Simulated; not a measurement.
# CsLiAcO3 (R3m): how the settings move a calculation

Question: which choices in the input matter for CsLiAcO3 (R3m)?

Computed with an electronic-structure code (reference: DFT PBE, scalar-relativistic, plane waves, PAW, unless a step's input says otherwise).

5 further runs of the same task are left out: 5 set aside as unsound or not needed.

### 1 The system as given

Symmetry: R3m, No. 160, trigonal system. Conventional cell: a = 6.492 Å, b = 6.492 Å, c = 9.551 Å, α = 90.00°, β = 90.00°, γ = 120.00°. Around Ac (site symmetry 3m) lie 6 O at 2.37 to 2.60 Å. Cs (site symmetry 3m) has 1 Li at 2.98 Å and 9 O at 3.27 to 3.30 Å as nearest neighbours. Li (site symmetry 3m) has 3 O at 1.91 Å as nearest neighbours. Around O (site symmetry m) lie 1 Li at 1.91 Å and 2 Ac at 2.37 to 2.60 Å.

As a file:

```cif
data_structure
_symmetry_space_group_name_H-M 'R3m:H'
_symmetry_Int_Tables_number 160
_cell_length_a 6.4919
_cell_length_b 6.4919
_cell_length_c 9.5510
_cell_angle_alpha 90.000
_cell_angle_beta 90.000
_cell_angle_gamma 120.000
_cell_volume 348.59
loop_
_atom_site_label
_atom_site_type_symbol
_atom_site_symmetry_multiplicity
_atom_site_Wyckoff_symbol
_atom_site_fract_x
_atom_site_fract_y
_atom_site_fract_z
_atom_site_occupancy
Ac1 Ac 3 a 0.33333 0.66667 0.20664 1
Cs1 Cs 3 a 0.33333 0.66667 0.60863 1
Li1 Li 3 a 0.33333 0.66667 0.92105 1
O1 O 9 b 0.48778 0.51222 0.00472 1
```

### 2 The reference run

input.yaml reads:

```yaml
crystal:
  lattice:
    - [3.2459356228, 1.8740418055, 3.1836795429]
    - [-3.2459356228, 1.8740418055, 3.1836795429]
    - [0.0, -3.7480836113, 3.1836795428]
  atoms:
    - { symbol: Ac, position: [0.5399782741, 0.5399782741, 0.5399782741] }
    - { symbol: Cs, position: [0.9419614826, 0.9419614826, 0.9419614826] }
    - { symbol: Li, position: [0.254386576, 0.254386576, 0.254386576] }
    - { symbol: O, position: [0.4925002351, 0.029158537, 0.4925002351] }
    - { symbol: O, position: [0.4925002351, 0.4925002351, 0.029158537] }
    - { symbol: O, position: [0.029158537, 0.4925002351, 0.4925002351] }
basis:
  ecutwfc: 600
  ecutrho_ratio: 5
kpoints:
  mp_grid: { grid: [6, 6, 6] }
hamiltonian:
  xc: pbe
scf:
  occupations: { method: gaussian, width: 0.05 }
output:
  forces: true
  stress: true
  eigenvalues: true
relax:
  f_tol: 0.01
  max_steps: 40
  cell: { stress_tol: 0.1, fix: [volume] }
```

The run is started by

```console
$ dft run input.yaml --threads 8 --pin off --max-ram 12288MiB --backend cpu --events-out ev --progress --plain --runs-dir out
```

The main lines of its log:

```text
[...]
Basis set: ecut = 600 eV, 3907 PW (Γ), exchange–correlation on 90×90×90 points (8 copies of the dense FFT grid, shifted against one another)
[...]
k-points: 32 of 216 (time reversal used)
[...]
SCF iter   1: F=—  HF=-23619.329252 eV  |F-HF|=—  |Δ(HF+E_count)|=         —  Δρ=8.96e-2  dr2=1.10e1  ethr=3.10e-3  ⟨swp⟩=14.2  Hψ=6908  notcnv=0
preconditioner: auto → Kerker (q_TF=auto, 2.378 Å⁻¹)  [metal: Δε(μ)=0.005 eV  Ē_g=12.067 eV  σ=0.050 eV  W_gap=0.05  n_scr=26 (ndim 8)  ℏωp=21.0 eV  f_vac=0.000  D(μ)=12.96/eV (n_scr^D=190)]
SCF iter   2: F=—  HF=-23617.067029 eV  |F-HF|=—  |Δ(HF+E_count)|=    2.26e0  Δρ=2.62e-2  dr2=1.58e0  ethr=3.10e-3  ⟨swp⟩=4.4  Hψ=2594  notcnv=0  defer=57
[...]
relax step   1: F+E_penalty+E_count = -23616.59774966 eV  Δ(F+E_penalty+E_count) = +0.000e0 eV  max|allowed force component| = 1.953e-1 eV/Å  Δτ_max = 0.0000 Å  P = +0.264 GPa  Ω = 116.198 Å³  fix = [volume]  reactions: volume +0.264 GPa  (10 SCF iters, dr2 th
Basis set: ecut = 600 eV, 3895 PW (Γ), exchange–correlation on 90×90×90 points (8 copies of the dense FFT grid, shifted against one another)
[...]
relax step   2: F+E_penalty+E_count = -23616.59934144 eV  Δ(F+E_penalty+E_count) = -1.592e-3 eV  max|allowed force component| = 1.524e-1 eV/Å  Δτ_max = 0.0390 Å  P = +0.109 GPa  Ω = 116.198 Å³  energy of the carried Pulay correction = +5.636e-18 eV  fix = [vol
[...]
relax step   3: F+E_penalty+E_count = -23616.60185962 eV  Δ(F+E_penalty+E_count) = -2.518e-3 eV  max|allowed force component| = 6.660e-2 eV/Å  Δτ_max = 0.0193 Å  P = +0.140 GPa  Ω = 116.198 Å³  fix = [volume]  reactions: volume +0.140 GPa  (5 SCF iters, dr2 th
[...]
relax step   4: F+E_penalty+E_count = -23616.60224003 eV  Δ(F+E_penalty+E_count) = -3.804e-4 eV  max|allowed force component| = 5.323e-2 eV/Å  Δτ_max = 0.0154 Å  P = -0.057 GPa  Ω = 116.198 Å³  fix = [volume]  reactions: volume -0.057 GPa  (5 SCF iters, dr2 th
[...]
relax step   5: F+E_penalty+E_count = -23616.60232506 eV  Δ(F+E_penalty+E_count) = -8.503e-5 eV  max|allowed force component| = 3.911e-2 eV/Å  Δτ_max = 0.0073 Å  P = -0.014 GPa  Ω = 116.198 Å³  energy of the carried Pulay correction = +2.818e-18 eV  fix = [vol
[...]
relax step   6: F+E_penalty+E_count = -23616.60261593 eV  Δ(F+E_penalty+E_count) = -2.909e-4 eV  max|allowed force component| = 1.444e-3 eV/Å  Δτ_max = 0.0040 Å  P = +0.005 GPa  Ω = 116.198 Å³  energy of the carried Pulay correction = +2.818e-18 eV  fix = [vol
[...]
SCF iter   3: F=—  HF=-23616.602618 eV  |F-HF|=—  |Δ(HF+E_count)|=   1.10e-7  Δρ=1.65e-6  dr2=8.28e-10  ethr=3.70e-11  ⟨swp⟩=2.0  Hψ=1834  notcnv=0
SCF iter   4: F=-23616.602618 eV  HF=-23616.602618 eV  |F-HF|=8.59e-10  |Δ(HF+E_count)|=   1.02e-7  Δρ=2.40e-7  dr2=4.94e-11  ethr=1.00e-12  ⟨swp⟩=8.5  Hψ=5170  notcnv=0
[...]
relax step   7: F+E_penalty+E_count = -23616.60261764 eV  Δ(F+E_penalty+E_count) = -1.711e-6 eV  max|allowed force component| = 1.333e-3 eV/Å  Δτ_max = 0.0000 Å  P = +0.005 GPa  Ω = 116.198 Å³  fix = [volume]  reactions: volume +0.005 GPa  stress off target by
[...]
SCF converged after 4 iterations
Free energy (F): -23616.602618 eV
[...]
E sigma→0 (E₀):  -23616.601850 eV
[...]
Fermi energy:    6.865297 eV
[...]
  P = ⅓ Tr σ = 0.0048 GPa (0.048 kbar)
[...]
--- Relaxed structure (6 steps of the walk, 6 accepted, 1 SCFs on fresh bases) ---
[...]
```

Run time: 23 s. Hardware: 8 threads of Arm Neoverse V1, shared host; peak memory 0.92 GiB.

### 3 Changing settings: ecutwfc 550 eV, eigensolver.kind davidson

input.yaml reads:

```yaml
crystal:
  lattice:
    - [3.241013304141, 1.871199903515, 3.193357371455]
    - [-3.241013304141, 1.871199903515, 3.193357371455]
    - [-9.639133138351e-34, -3.742399807265, 3.193357371317]
  atoms:
    - { symbol: Ac, position: [0.5371035780922, 0.5371035780922, 0.5371035780922] }
    - { symbol: Cs, position: [0.9406145694039, 0.9406145694039, 0.9406145694039] }
    - { symbol: Li, position: [0.2542450869413, 0.2542450869413, 0.2542450869413] }
    - { symbol: O, position: [0.4950129720128, 0.02849616143712, 0.4950129720128] }
    - { symbol: O, position: [0.4950129720128, 0.4950129720128, 0.02849616143712] }
    - { symbol: O, position: [0.02849616143712, 0.4950129720128, 0.4950129720128] }
basis:
  ecutwfc: "550 eV"
  ecutrho_ratio: 5
kpoints:
  mp_grid: { grid: [6, 6, 6] }
hamiltonian:
  xc: pbe
scf:
  occupations: { method: gaussian, width: 0.05 }
  eigensolver: { kind: davidson }
output:
  forces: true
  stress: true
```

The run is started by

```console
$ dft run input.yaml --threads 8 --pin off --max-ram 12288MiB --backend cpu --events-out ev --progress --plain --runs-dir out
```

The log of the run, cut to the lines that bear on the results:

```text
Warning: basis.ecutwfc = 550 eV is below the records' recommended 590 eV, and the density's cutoff is lower with it unless basis.ecutrho_ratio is high enough to keep the records' density cutoff: compare with a run at a higher cutoff
Warning: basis.ecutrho_ratio = 5 (ecutrho = 2750 eV) is below the records' recommended 2950 eV
Warning: RAYON_NUM_THREADS=8 ignored (pool sized by the plan → 8); use --threads N
[...]
Pseudopotentials: kind: paw
Pseudopotential: Ac, paw, valence charge 21, recommended cutoff 590 eV (normal), Ac.paw
Pseudopotential: Cs, paw, valence charge 9, recommended cutoff 420 eV (normal), Cs.paw
Pseudopotential: Li, paw, valence charge 3, recommended cutoff 420 eV (normal), Li.paw
Pseudopotential: O, paw, valence charge 6, recommended cutoff 420 eV (normal), O.paw
Functional definition: PBE
[...]
Crystal: 6 atoms, lattice volume = 116.198 Å³
Basis set: ecut = 550 eV, 3433 PW (Γ), exchange–correlation on 90×90×90 points (8 copies of the dense FFT grid, shifted against one another)
Bands: 32, of which v1, the nominal top of the filled ones, is band 26 counted from 1 (25 counted from 0)
Symmetry: 6 space group operations
Space group: R3m (ITA 160), of the structure as read, at distance tolerance 4.9e-5 Å
k-points: 32 of 216 (time reversal used)
[...]
SCF iter   1: F=—  HF=-23618.925878 eV  |F-HF|=—  |Δ(HF+E_count)|=         —  Δρ=8.71e-2  dr2=1.01e1  ethr=1.00e-1  ⟨swp⟩=8.7  Hψ=3476  notcnv=0
[...]
SCF iter  10: F=-23616.601428 eV  HF=-23616.601427 eV  |F-HF|=5.44e-8  |Δ(HF+E_count)|=   6.48e-7  Δρ=6.52e-6  dr2=6.75e-8  ethr=1.24e-9  ⟨swp⟩=4.2  Hψ=2419  notcnv=0
[...]
SCF converged after 10 iterations
Free energy (F): -23616.601428 eV
[...]
E sigma→0 (E₀):  -23616.600661 eV
Entropy (-TS):   -0.001534 eV (-0.256 meV/atom)
Fermi energy:    6.865344 eV
[...]
--- Forces (eV/Å), atoms counted from 1 ---
  atom   1  Ac     0.00000000     0.00000000    -0.00018089
  atom   2  Cs     0.00000000     0.00000000    -0.00094694
  atom   3  Li    -0.00000000    -0.00000000     0.00125789
  atom   4  O     -0.00018921     0.00010924    -0.00006349
  atom   5  O      0.00000000    -0.00021848    -0.00006349
  atom   6  O      0.00018921     0.00010924    -0.00006349
[...]
--- Stress (GPa, compression-positive) ---
        0.006239       0.000000      -0.000000
        0.000000       0.006239       0.000000
        0.000000       0.000000       0.004183
  P = ⅓ Tr σ = 0.0056 GPa (0.056 kbar)
```

Wall time 4.6 s (8 threads of Arm Neoverse V1, shared host); peak memory 0.74 GiB.

Changing the cutoff and solver hardly moves the energy: +0.2 meV/atom.

### 4 Changed: hubbard.sites [{species: Ac, l: f, u_eff: 3.0}], hubbard.double_counting fll, preconditioner resta

input.yaml reads:

```yaml
crystal:
  lattice:
    - [3.241013304141, 1.871199903515, 3.193357371455]
    - [-3.241013304141, 1.871199903515, 3.193357371455]
    - [-9.639133138351e-34, -3.742399807265, 3.193357371317]
  atoms:
    - { symbol: Ac, position: [0.5371035780922, 0.5371035780922, 0.5371035780922] }
    - { symbol: Cs, position: [0.9406145694039, 0.9406145694039, 0.9406145694039] }
    - { symbol: Li, position: [0.2542450869413, 0.2542450869413, 0.2542450869413] }
    - { symbol: O, position: [0.4950129720128, 0.02849616143712, 0.4950129720128] }
    - { symbol: O, position: [0.4950129720128, 0.4950129720128, 0.02849616143712] }
    - { symbol: O, position: [0.02849616143712, 0.4950129720128, 0.4950129720128] }
basis:
  ecutwfc: 600
  ecutrho_ratio: 5
kpoints:
  mp_grid: { grid: [6, 6, 6] }
hamiltonian:
  xc: pbe
  hubbard: { sites: [{ species: Ac, l: f, u_eff: 3.0 }], double_counting: fll }
scf:
  occupations: { method: gaussian, width: 0.05 }
  mixing: { preconditioner: resta }
output:
  forces: true
  stress: true
  write_density: true
  write_potential: true
  elf: true
  volumetric_format: npy
```

The run is started by

```console
$ dft run input.yaml --threads 8 --pin off --max-ram 12288MiB --backend cpu --events-out ev --progress --plain --runs-dir out
```

The log of the run, cut to the lines that bear on the results:

```text
Warning: RAYON_NUM_THREADS=8 ignored (pool sized by the plan → 8); use --threads N
Ac: projections on atomic orbitals take those of the free atom [Xe 4f14] 5d10 5f0 6s2 6p6 6d1 7s2, of charge +0.00 (hamiltonian.pseudopotentials.projection_atoms); the dataset's partial waves leave at most 8.6e-6 of an orbital's norm unspanned inside its sphere
Cs: projections on atomic orbitals take those of the free atom [Kr 4d10] 5s2 5p6 6s1, of charge +0.00 (hamiltonian.pseudopotentials.projection_atoms); the dataset's partial waves leave at most 8.5e-6 of an orbital's norm unspanned inside its sphere
Li: projections on atomic orbitals take those of the free atom 1s2 2s1, of charge +0.00 (hamiltonian.pseudopotentials.projection_atoms); the dataset's partial waves leave at most 8.9e-11 of an orbital's norm unspanned inside its sphere
[...]
SCF iter   9: F=-23615.651711 eV  HF=-23615.651711 eV  |F-HF|=2.38e-8  |Δ(HF+E_count)|=   7.19e-7  Δρ=1.11e-5  dr2=9.78e-8  ethr=1.96e-10  ⟨swp⟩=20.7  Hψ=11003  notcnv=0
[...]
SCF converged after 9 iterations
Free energy (F): -23615.651711 eV
[...]
E sigma→0 (E₀):  -23615.650643 eV
Entropy (-TS):   -0.002135 eV (-0.356 meV/atom)
Fermi energy:    6.943455 eV
[...]
--- Forces (eV/Å), atoms counted from 1 ---
  atom   1  Ac     0.00000000     0.00000000    -0.02441753
  atom   2  Cs     0.00000000    -0.00000000     0.02321686
  atom   3  Li    -0.00000000     0.00000000    -0.01968494
  atom   4  O     -0.10751389     0.06207317     0.00689428
  atom   5  O      0.00000000    -0.12414635     0.00689428
  atom   6  O      0.10751389     0.06207317     0.00689428
[...]
--- Stress (GPa, compression-positive) ---
        1.441200       0.000000       0.000000
        0.000000       1.441200      -0.000000
        0.000000      -0.000000       2.030462
  P = ⅓ Tr σ = 1.6376 GPa (16.376 kbar)
--- Band table (eV; the first three rows and the last of 32) ---
[...]
Occupation matrices written to <dir>
```

It took 5.3 s on 8 threads of Arm Neoverse V1, shared host; peak memory 1.1 GiB.

Changing the Hubbard U and mixing moves the energy by +158.5 meV/atom, and the pressure goes from 0.0 to 1.6 GPa and the largest force goes from 0.00 to 0.12 eV/Å. The U term adds an energy of its own, so the shift says nothing about which run is better.

### 5 Changed: preconditioner kerker_dos

input.yaml reads:

```yaml
crystal:
  lattice:
    - [3.241013304141, 1.871199903515, 3.193357371455]
    - [-3.241013304141, 1.871199903515, 3.193357371455]
    - [-9.639133138351e-34, -3.742399807265, 3.193357371317]
  atoms:
    - { symbol: Ac, position: [0.5371035780922, 0.5371035780922, 0.5371035780922] }
    - { symbol: Cs, position: [0.9406145694039, 0.9406145694039, 0.9406145694039] }
    - { symbol: Li, position: [0.2542450869413, 0.2542450869413, 0.2542450869413] }
    - { symbol: O, position: [0.4950129720128, 0.02849616143712, 0.4950129720128] }
    - { symbol: O, position: [0.4950129720128, 0.4950129720128, 0.02849616143712] }
    - { symbol: O, position: [0.02849616143712, 0.4950129720128, 0.4950129720128] }
basis:
  ecutwfc: 600
  ecutrho_ratio: 5
kpoints:
  mp_grid: { grid: [6, 6, 6] }
hamiltonian:
  xc: pbe
scf:
  occupations: { method: gaussian, width: 0.05 }
  mixing: { preconditioner: kerker_dos }
output:
  forces: true
  stress: true
```

The run is started by

```console
$ dft run input.yaml --threads 8 --pin off --max-ram 12288MiB --backend cpu --events-out ev --progress --plain --runs-dir out
```

The log of the run, cut to the lines that bear on the results:

```text
Warning: RAYON_NUM_THREADS=8 ignored (pool sized by the plan → 8); use --threads N
[...]
Pseudopotentials: kind: paw
Pseudopotential: Ac, paw, valence charge 21, recommended cutoff 590 eV (normal), Ac.paw
Pseudopotential: Cs, paw, valence charge 9, recommended cutoff 420 eV (normal), Cs.paw
Pseudopotential: Li, paw, valence charge 3, recommended cutoff 420 eV (normal), Li.paw
Pseudopotential: O, paw, valence charge 6, recommended cutoff 420 eV (normal), O.paw
Functional definition: PBE
[...]
Crystal: 6 atoms, lattice volume = 116.198 Å³
Basis set: ecut = 600 eV, 3895 PW (Γ), exchange–correlation on 90×90×90 points (8 copies of the dense FFT grid, shifted against one another)
Bands: 32, of which v1, the nominal top of the filled ones, is band 26 counted from 1 (25 counted from 0)
Symmetry: 6 space group operations
Space group: R3m (ITA 160), of the structure as read, at distance tolerance 4.9e-5 Å
[...]
SCF iter  10: F=-23616.602618 eV  HF=-23616.602618 eV  |F-HF|=2.23e-8  |Δ(HF+E_count)|=   1.79e-8  Δρ=5.86e-6  dr2=3.26e-8  ethr=1.96e-10  ⟨swp⟩=5.1  Hψ=4131  notcnv=0
[...]
SCF converged after 10 iterations
Free energy (F): -23616.602618 eV
[...]
E sigma→0 (E₀):  -23616.601850 eV
Entropy (-TS):   -0.001535 eV (-0.256 meV/atom)
Fermi energy:    6.865289 eV
[...]
--- Forces (eV/Å), atoms counted from 1 ---
  atom   1  Ac    -0.00000000    -0.00000000     0.00028340
  atom   2  Cs     0.00000000     0.00000000    -0.00093730
  atom   3  Li    -0.00000000    -0.00000000     0.00129903
  atom   4  O     -0.00019067     0.00011008    -0.00010951
  atom   5  O      0.00000000    -0.00022017    -0.00010951
  atom   6  O      0.00019067     0.00011008    -0.00010951
[...]
--- Stress (GPa, compression-positive) ---
        0.005639       0.000000      -0.000000
        0.000000       0.005639       0.000000
        0.000000       0.000000       0.003118
  P = ⅓ Tr σ = 0.0048 GPa (0.048 kbar)
```

Wall time 3.5 s (8 threads of Arm Neoverse V1, shared host); peak memory 0.82 GiB.

The changed mixing doesn't alter the result here (within 0.5 meV/atom).

### 6 All runs together

| run | ending | energy change | pressure (GPa) | gap (eV) | force (eV/Å) | cycles | time |
| --- | --- | --- | --- | --- | --- | --- | --- |
| reference | converged | 0 | 0.0 | 0.00 | 0.00 | - | 23 s |
| 1: ecutwfc 550 eV, eigensolver.kind davidson | converged | +0.2 meV/atom | 0.0 | 0.00 | 0.00 | 10 | 4.6 s |
| 2: hubbard.sites [{species: Ac, l: f, u_eff: 3.0}], hubbard.double_counting fll, preconditioner resta | converged | +158.5 meV/atom (U changed: no physical gain or loss) | 1.6 | 0.00 | 0.12 | 9 | 5.3 s |
| 3: preconditioner kerker_dos | converged | 0.0 meV/atom | 0.0 | 0.00 | 0.00 | 10 | 3.5 s |

Times don't compare one to one where runs were asked for different outputs or read a saved state (see the inputs); cycles may leave out searches for a lower state.

**Reading.** Of the converged runs whose energies compare with the reference's, «ecutwfc 550 eV, eigensolver.kind davidson» moves the energy most (+0.2 meV/atom). Run 1 ran under the cutoff that the potentials recommend, as the log warns, so basis error is mixed into its values. A changed U is a change of model: its shifts are not errors of convergence.
